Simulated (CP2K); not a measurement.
**GFN1-xTB run of C2H3F2Si (SMILES [H]/[C]=C\[SiH](F)F)**

What is the vertical doublet–quartet gap of C2H3F2Si at GFN1-xTB? 

The results are computed with CP2K 2026.2.

4 further runs of the same task are left out: 1 that didn't finish, 3 set aside as unsound or not needed. Runs told in other sessions of the task aren't counted.

## 1. The system as given

C2H3F2Si: 8 atoms, total charge 0, spin state doublet. SMILES: `[H]/[C]=C\[SiH](F)F`. The coordinates come from a PBE0-D4/def2-TZVP relaxation. This is one conformer, not always the lowest.

Bond lengths: C1–C2 1.305 Å, C2–Si3 1.846 Å, Si3–F4 1.588 Å, Si3–F5 1.588 Å, C1–H6 1.082 Å, C2–H7 1.091 Å, Si3–H8 1.473 Å. Angles: C1–C2–Si3 118.6°, C2–Si3–F4 110.3°, C2–Si3–F5 110.3°, F4–Si3–F5 106.1°, C1–C2–H7 120.9°, Si3–C2–H7 120.5°, C2–C1–H6 137.0°, C2–Si3–H8 112.0°, F4–Si3–H8 109.0°, F5–Si3–H8 108.9°.

## 2. The energy at GFN1-xTB

Contents of job.inp:

```
&GLOBAL
  PROJECT job
  RUN_TYPE ENERGY
  PRINT_LEVEL MEDIUM
&END GLOBAL

&FORCE_EVAL
  METHOD Quickstep
  &DFT
    MULTIPLICITY 2
    SPIN_POLARIZED T
    &QS
      METHOD XTB
      EPS_DEFAULT 1.0E-10
      &XTB
        GFN_TYPE 1
        CHECK_ATOMIC_CHARGES F
      &END XTB
    &END QS
    &POISSON
      PERIODIC NONE
      POISSON_SOLVER ANALYTIC
    &END POISSON
    &SCF
      SCF_GUESS ATOMIC
      EPS_SCF 1.0E-07
      MAX_SCF 40
      &OT
        MINIMIZER DIIS
        PRECONDITIONER FULL_ALL
      &END OT
      &OUTER_SCF
        EPS_SCF 1.0E-07
        MAX_SCF 8
      &END OUTER_SCF
    &END SCF
    &PRINT
      &MOMENTS
        PERIODIC F
        REFERENCE COM
        MAX_MOMENT 1
      &END MOMENTS
      &MO_CUBES
        NLUMO 5
        NHOMO -1
        WRITE_CUBE F
      &END MO_CUBES
      &HIRSHFELD OFF
      &END HIRSHFELD
    &END PRINT
  &END DFT
  &SUBSYS
    &CELL
      ABC 15.7 14.4 16.2
      PERIODIC NONE
    &END CELL
    &COORD
      C      0.855200     0.475100     1.494400
      C      0.948700     0.119800     0.241900
      Si    -0.602400    -0.240700    -0.691900
      F     -0.572000    -1.723000    -1.260300
      F     -0.719900     0.713400    -1.955600
      H      0.063700     0.635800     2.215100
      H      1.921500     0.036900    -0.245900
      H     -1.802600    -0.074200     0.146400
    &END COORD
    &TOPOLOGY
      &CENTER_COORDINATES
      &END CENTER_COORDINATES
    &END TOPOLOGY
  &END SUBSYS
&END FORCE_EVAL
```

On the command line:

```
$ OMP_NUM_THREADS=1 cp2k.psmp job.inp > job.out
```

Standard output:

```text
CP2K| version string:                                       CP2K version 2026.2
 CP2K| Input file name                                                   job.inp

 GLOBAL| Basis set file name                                           BASIS_SET
 GLOBAL| Potential file name                                           POTENTIAL
 GLOBAL| Coordinate file name                                      __STD_INPUT__
 GLOBAL| Method name                                                        CP2K
 GLOBAL| Project name                                                        job
 GLOBAL| Run type                                                         ENERGY
 GLOBAL| FFT library                                                       FFTW3
 GLOBAL| Diagonalization library                                       ScaLAPACK
 GLOBAL| Global print level                                               MEDIUM
 GLOBAL| Total number of message passing processes                             1
 GLOBAL| Number of threads for this process                                    1
 GLOBAL| CPU model name                                                  UNKNOWN

 CELL| Volume [angstrom^3]:                                          3662.496000
 CELL| Vector a [angstrom]:      15.700     0.000     0.000   |a| =    15.700000
 CELL| Vector b [angstrom]:       0.000    14.400     0.000   |b| =    14.400000
 CELL| Vector c [angstrom]:       0.000     0.000    16.200   |c| =    16.200000
 CELL| Angle (b,c), alpha [degree]:                                    90.000000
 CELL| Angle (a,c), beta  [degree]:                                    90.000000
 CELL| Angle (a,b), gamma [degree]:                                    90.000000
 CELL| Numerically orthorhombic:                                             YES
 CELL| Periodicity                                                          NONE

 GENERATE|  Preliminary Number of Bonds generated:                             0
 GENERATE|  Achieved consistency in connectivity generation.

 xTB| Parameter file                                             xTB1_parameters
 xTB| Basis expansion STO-NG                                                   6
 xTB| Basis expansion STO-NG for Hydrogen                                      4
 xTB| Repulsive pair potential accuracy                               0.1000E-09
 xTB| Repulsive enhancement factor                                      0.000000
 xTB| Halogen interaction potential                                            T
 xTB| Halogen interaction potential cutoff radius                         20.000
 xTB| Nonbonded interactions                                                   F
 xTB| vdW potential type:                                              DFTD3(BJ)
 xTB| D3 Dispersion: Parameter                                         dftd3.dat
 xTB| Huckel constants ks kp kd                        1.850     2.250     2.000
 xTB| Huckel constants ksp k2sh                                  2.080     2.850
 xTB| Mataga-Nishimoto exponent                                            2.000
 xTB| Repulsion potential exponent                                         1.500
 xTB| Coordination number scaling kcn(s) kcn(p) kc     0.006    -0.003    -0.005
 xTB| Electronegativity scaling                                           -0.007
 xTB| Halogen potential scaling kxr kx2                          1.300     0.440
 xTB| SCC mixer:                                                       AUTO
 xTB| tblite accuracy:                                                 1.000E+00
 xTB| tblite SCC mixer damping:                                            0.400
 xTB| tblite SCC mixer iterations:                                           250
 xTB| tblite SCC mixer memory:                                               250
 xTB| tblite SCC mixer solver:                                         GVD
 xTB| tblite SCC mixer omega0:                                         1.000E-02
 xTB| tblite SCC mixer min weight:                                     1.000E+00
 xTB| tblite SCC mixer max weight:                                     1.000E+05
 xTB| tblite SCC mixer weight factor:                                  1.000E-02

 vdW POTENTIAL|                                                   Pair Potential
 vdW POTENTIAL|          DFT-D3 (Version 3.1)
 vdW POTENTIAL|          Potential Form: S. Grimme et al, JCP 132: 154104 (2010)
 vdW POTENTIAL|          BJ Damping: S. Grimme et al, JCC 32: 1456 (2011)
 vdW POTENTIAL|          Cutoff Radius [Bohr]:                             15.00
 vdW POTENTIAL|          s6 Scaling Factor:                               1.0000
 vdW POTENTIAL|          a1 Damping Factor:                               0.6300
 vdW POTENTIAL|          s8 Scaling Factor:                               2.4000
 vdW POTENTIAL|          a2 Damping Factor:                               5.0000
 vdW POTENTIAL|          Cutoff for CN calculation:                   0.1000E-05

 ATOMIC KIND INFORMATION

  1. Atomic kind: C                                     Number of atoms:       2

     Orbital Basis Set                                             Carbon_STO-6G

       Number of orbital shell sets:                                           2
       Number of orbital shells:                                               2
       Number of primitive Cartesian functions:                               12
       Number of Cartesian basis functions:                                    4
       Number of spherical basis functions:                                    4
       Norm type:                                                              2

[... 116 lines left out ...]
 Number of electrons:                                                         14
 Number of occupied orbitals:                                                 14
 Number of molecular orbitals:                                                14

 Number of orbital functions:                                                 31
 Number of independent orbital functions:                                     31

 SCF WAVEFUNCTION OPTIMIZATION

  ----------------------------------- OT ---------------------------------------
  Minimizer      : DIIS                : direct inversion
                                         in the iterative subspace
                                         using   7 DIIS vectors
                                         safer DIIS on
  Preconditioner : FULL_ALL            : diagonalization, state selective
  Precond_solver : DEFAULT
  stepsize       :    0.15000000                  energy_gap     :    0.08000000
  eps_taylor     :   0.10000E-15                  max_taylor     :             4
  ----------------------------------- OT ---------------------------------------

  Step     Update method      Time    Convergence         Total energy    Change
  ------------------------------------------------------------------------------
     1 OT DIIS     0.15E+00    0.0     0.05488850       -17.9059083967 -1.79E+01
     2 OT DIIS     0.15E+00    0.0     0.03916722       -17.9415203348 -3.56E-02
     3 OT DIIS     0.15E+00    0.0     0.00725085       -18.0129727181 -7.15E-02
[... 11 lines of this table left out ...]
    15 OT DIIS     0.15E+00    0.0     0.00000006       -18.0163057499 -2.45E-12

  *** SCF run converged in    15 steps ***

  Core Hamiltonian energy:                                    -18.17652162071917
  Repulsive potential energy:                                   0.13968151761344
  Electronic energy:                                            0.01681693005000
  DFTB3 3rd order energy:                                       0.00599940815719
  Dispersion energy:                                           -0.00228198499257
  Correction for halogen bonding:                               0.00000000000000

  Total energy:                                               -18.01630574989111

  outer SCF iter =    1 RMS gradient =   0.58E-07 energy =        -18.0163057499
  outer SCF loop converged in   1 iterations or   15 steps

 MULLIKEN POPULATION ANALYSIS

 # Atom  Element  Kind  Atomic population (alpha,beta)   Net charge  Spin moment
      1   C          1           2.408923     1.677321    -0.086244     0.731603
      2   C          1           2.067325     1.993236    -0.060561     0.074090
      3   Si         2           1.783837     1.691315     0.524847     0.092522
[... 4 lines of this table left out ...]
      8   H          4           0.517036     0.508238    -0.025274     0.008798
 # Total charge and spin        15.000000    14.000000    -0.000000

 TB_DIPOLE| Dipole type                                             non-periodic
 TB_DIPOLE| Ref. Point [Bohr]      14.32403095      14.19080212      13.89394320
 TB_DIPOLE| Moment [a.u.]          -0.00983602       0.15036562       0.52989320
 TB_DIPOLE| Moment [Debye]         -0.02500068       0.38219124       1.34685403
 TB_DIPOLE| Derivative [a.u.]       0.00000000       0.00000000       0.00000000

 -------------------------------------------------------------------------------
 ----                             MULTIGRID INFO                            ----
 -------------------------------------------------------------------------------
 total grid count     :          3422              cutoff [a.u.]            1.00

 PW_GRID| Information for grid number                                          2
 PW_GRID| Cutoff [a.u.]                                                      1.0
 PW_GRID| spherical cutoff:                                                   NO
 PW_GRID|   Bounds   1             -7       7                Points:          15
 PW_GRID|   Bounds   2             -7       7                Points:          15
 PW_GRID|   Bounds   3             -7       7                Points:          15
 PW_GRID| Volume element (a.u.^3)   7.323         Volume (a.u.^3)     24715.7484
 PW_GRID| Grid span                                                    FULLSPACE

 POISSON| Solver                                                        ANALYTIC
 POISSON| Periodicity                                                       NONE

  Eigenvalues of the occupied subspace spin            1
 ---------------------------------------------
      -0.84389333     -0.84387739     -0.63702437     -0.60139653
      -0.58064212     -0.56558493     -0.55722417     -0.55422344
      -0.55011377     -0.53295059     -0.52055137     -0.51300483
      -0.47339653     -0.45283310     -0.34701829
 Fermi Energy [eV] :   -9.442848

  Eigenvalues of the occupied subspace spin            2
 ---------------------------------------------
      -0.84389333     -0.84387739     -0.63702437     -0.60139653
      -0.58064212     -0.56558493     -0.55722417     -0.55422344
      -0.55011377     -0.53295059     -0.52055137     -0.51300483
      -0.47339653     -0.45283310
 Fermi Energy [eV] :  -12.322215

 ENERGY| Total FORCE_EVAL ( QS ) energy [hartree]            -18.016305749891107

 MEMORY| Estimated peak process memory [MiB]                                 153

 -------------------------------------------------------------------------------
 ----                             MULTIGRID INFO                            ----
 -------------------------------------------------------------------------------
 total grid count     :          8547              cutoff [a.u.]            1.00

 -------------------------------------------------------------------------------
 -                                                                             -
 -                                T I M I N G                                  -
 -                                                                             -
 -------------------------------------------------------------------------------
 SUBROUTINE                       CALLS  ASD         SELF TIME        TOTAL TIME
                                MAXIMUM       AVERAGE  MAXIMUM  AVERAGE  MAXIMUM
 CP2K                                 1  1.0    0.005    0.005    0.297    0.297
 qs_energies                          1  2.0    0.000    0.000    0.235    0.235
 scf_env_do_scf                       1  3.0    0.000    0.000    0.227    0.227
 scf_env_do_scf_inner_loop           15  4.0    0.001    0.001    0.218    0.218
 qs_scf_new_mos                      15  5.0    0.000    0.000    0.207    0.207
 qs_scf_loop_do_ot                   15  6.0    0.000    0.000    0.207    0.207
 ot_scf_mini                         15  7.0    0.000    0.000    0.200    0.200
 dbcsr_multiply_generic             888 10.3    0.012    0.012    0.186    0.186
 ot_mini                             15  8.0    0.000    0.000    0.145    0.145
 qs_ot_get_derivative                30  9.0    0.000    0.000    0.122    0.122
 qs_ot_get_derivative_taylor         28 10.0    0.001    0.001    0.096    0.096
 make_m2s                          1776 11.3    0.006    0.006    0.080    0.080
 qs_init_subsys                       1  2.0    0.002    0.002    0.056    0.056
 multiply_cannon                    888 11.3    0.032    0.032    0.053    0.053
 qs_dispersion_pairpot_init           1  3.0    0.049    0.049    0.049    0.049
 -------------------------------------------------------------------------------

 -------------------------------------------------------------------------------
```

It took 0.5 s on 1 thread of Arm Neoverse V2, shared host.

[end of part 1 of 2]
